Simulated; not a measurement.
**PRu3: a trial structure relaxed**

Aim: relax PRu3 from this start, Na3As type (P6_3/mmc, No. 194), and see where it ends.


Computed with an electronic-structure code (DFT PBE, scalar-relativistic, plane waves, PAW, unless a step's input says otherwise).

1 further run of the same task is left out (for a known fault of the program).

## 1. The system as given

It takes space group P6_3/mmc (No. 194, hexagonal). The conventional cell has a = 4.412 Å, b = 4.412 Å, c = 7.707 Å, α = 90.00°, β = 90.00°, γ = 120.00°. P (site symmetry -6m2) has 11 Ru at 2.55 to 2.85 Å as nearest neighbours. Ru (site symmetry -6m2) is surrounded by 3 P at 2.55 Å and 6 Ru at 2.85 Å. Ru (site symmetry 3m) is surrounded by 4 P at 2.57 to 2.85 Å and 7 Ru at 2.57 to 2.85 Å.

As a file:

```cif
data_structure
_symmetry_space_group_name_H-M 'P 1'
_symmetry_Int_Tables_number 1
_cell_length_a 4.4117
_cell_length_b 4.4117
_cell_length_c 7.7074
_cell_angle_alpha 90.000
_cell_angle_beta 90.000
_cell_angle_gamma 120.000
_cell_volume 129.91
loop_
_atom_site_label
_atom_site_type_symbol
_atom_site_fract_x
_atom_site_fract_y
_atom_site_fract_z
_atom_site_occupancy
P1 P 0.33333 0.66667 0.25000 1
P2 P 0.66667 0.33333 0.75000 1
Ru1 Ru 0.00000 0.00000 0.25000 1
Ru2 Ru 0.00000 0.00000 0.75000 1
Ru3 Ru 0.33333 0.66667 0.58330 1
Ru4 Ru 0.66667 0.33333 0.08330 1
Ru5 Ru 0.33333 0.66667 0.91670 1
Ru6 Ru 0.66667 0.33333 0.41670 1
```

This is candidate A: Na3As type (P6_3/mmc, No. 194).

## 2. Probe: one point at the start (candidate A)

File input.yaml:

```yaml
crystal:
  lattice:
    - [4.411704053, 0.0, 0.0]
    - [-2.2058520265, 3.8206477839, 0.0]
    - [0.0, 0.0, 7.707355915]
  atoms:
    - { symbol: P, position: [0.3333333333, 0.6666666667, 0.25] }
    - { symbol: P, position: [0.6666666667, 0.3333333333, 0.75] }
    - { symbol: Ru, position: [0.0, 0.0, 0.25] }
    - { symbol: Ru, position: [0.0, 0.0, 0.75] }
    - { symbol: Ru, position: [0.3333333333, 0.6666666667, 0.5833] }
    - { symbol: Ru, position: [0.6666666667, 0.3333333333, 0.0833] }
    - { symbol: Ru, position: [0.3333333333, 0.6666666667, 0.9167] }
    - { symbol: Ru, position: [0.6666666667, 0.3333333333, 0.4167] }
basis:
  ecutwfc: 420
kpoints:
  mp_grid: { grid: [6, 6, 4] }
hamiltonian:
  xc: pbe
scf:
  occupations: { method: gaussian, width: 0.1 }
  lower_state_search: "off"
output:
  forces: true
  stress: true
  eigenvalues: true
```

Launch:

```console
dft run input.yaml --threads 1 --pin off --max-ram 2560MiB --backend cpu --events-out ev --progress --plain --runs-dir out
```

What it wrote, shortened:

```text
Warning: RAYON_NUM_THREADS=1 ignored (pool sized by the plan → 1); use --threads N
[...]
Pseudopotentials: kind: paw
Pseudopotential: P, paw, valence charge 5, recommended cutoff 420 eV (normal), P.paw
Pseudopotential: Ru, paw, valence charge 16, recommended cutoff 420 eV (normal), Ru.paw
Functional definition: PBE
[...]
Crystal: 8 atoms, lattice volume = 129.912 Å³
Basis set: ecut = 420 eV, 2551 PW (Γ), exchange–correlation on 60×60×108 points (8 copies of the dense FFT grid, shifted against one another)
Bands: 64, of which v1, the nominal top of the filled ones, is band 53 counted from 1 (52 counted from 0)
Symmetry: 24 space group operations
Space group: P63/mmc (ITA 194), of the structure as read, at distance tolerance 5.1e-5 Å
[...]
Entropy (-TS):   -0.098139 eV (-12.267 meV/atom)
Fermi energy:    16.449289 eV
[...]
--- Forces (eV/Å), atoms counted from 1 ---
  atom   1  P      0.00000000     0.00000000     0.00000000
  atom   2  P      0.00000000    -0.00000000    -0.00000000
  atom   3  Ru     0.00000000     0.00000000     0.00000000
  atom   4  Ru     0.00000000    -0.00000000    -0.00000000
  atom   5  Ru    -0.00000000    -0.00000000    -0.42617462
  atom   6  Ru     0.00000000     0.00000000    -0.42617462
  atom   7  Ru    -0.00000000    -0.00000000     0.42617462
  atom   8  Ru     0.00000000     0.00000000     0.42617462
[...]
--- Stress (GPa, compression-positive) ---
      -24.727232       0.000000      -0.000000
        0.000000     -24.727232      -0.000000
       -0.000000      -0.000000     -25.755577
  P = ⅓ Tr σ = -25.0700 GPa (-250.700 kbar)
--- Band table (eV; the first three rows and the last of 21) ---
[...]
```

It took 4.1 s on 1 thread of Intel Xeon 6975P-C (Granite Rapids), shared host; peak memory 0.47 GiB.

The probe gives pressure -25.1 GPa, largest force 0.43 eV/Å, gap on this mesh none (metal). Stress or forces are large, so a loose relaxation on a coarse mesh comes first.

(Part 1 of 3 ends here.)
